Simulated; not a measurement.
**NaF: a single-point run**

Aim: a sound single-point run of NaF. The structure is shown as the input types it. The cell is built on a prototype (zincblende) and needn't be the phase found in nature.

Method: density functional or hybrid calculation with the settings of its input, plane waves (as first typed).

### 1 The structure to begin with

The structure is cubic, space group F-43m (No. 216). The conventional cell has a = 5.063 Å, b = 5.063 Å, c = 5.063 Å, α = 90.00°, β = 90.00°, γ = 90.00°. Around Na (site symmetry -43m) lie 4 F at 2.19 Å. F (site symmetry -43m) is surrounded by 4 Na at 2.19 Å.

The cell carries a charge of +100 e.

Coordinates:

```cif
data_structure
_symmetry_space_group_name_H-M 'P 1'
_symmetry_Int_Tables_number 1
_cell_length_a 3.5797
_cell_length_b 3.5797
_cell_length_c 3.5797
_cell_angle_alpha 60.000
_cell_angle_beta 60.000
_cell_angle_gamma 60.000
_cell_volume 32.44
loop_
_atom_site_label
_atom_site_type_symbol
_atom_site_fract_x
_atom_site_fract_y
_atom_site_fract_z
_atom_site_occupancy
Na1 Na 0.00000 0.00000 0.00000 1
F1 F 0.25000 0.25000 0.25000 1
```

### 2 The run

The input, input.yaml:

```yaml
crystal:
  lattice:
    - [0.0, 2.5312613597, 2.5312613597]
    - [2.5312613597, 0.0, 2.5312613597]
    - [2.5312613597, 2.5312613597, 0.0]
  atoms:
    - { symbol: Na, position: [0.0, 0.0, 0.0] }
    - { symbol: F, position: [0.25, 0.25, 0.25] }
kpoints:
  mp_grid: { grid: [6, 6, 6] }
hamiltonian:
  xc: pbe
scf:
  occupations: { method: fixed }
  n_extra_bands: 4
  max_iter: 83
output:
  forces: true
  stress: true
  eigenvalues: true
total_charge: 100
```

Launch:

```sh
$ dft run input.yaml --threads 4 --pin off --max-ram 3686MiB --backend cpu --events-out ev --progress --plain --runs-dir out
```

What happens when this is run?

Nothing was computed: the input was turned down at the start. The line that matters: «inconsistent input (total_charge): 100 leaves -84.000 electrons of the 16 valence electrons — a charged cell must keep at least one electron»

Look at the input: total_charge is 100. The combination asked for isn't defined or isn't served.

The cure: delete total_charge (the default then holds).

Cost: the run behind this (2 atoms in its input) lasted 0.41 s of wall time on 4 threads (processor not recorded). The program was a development build.
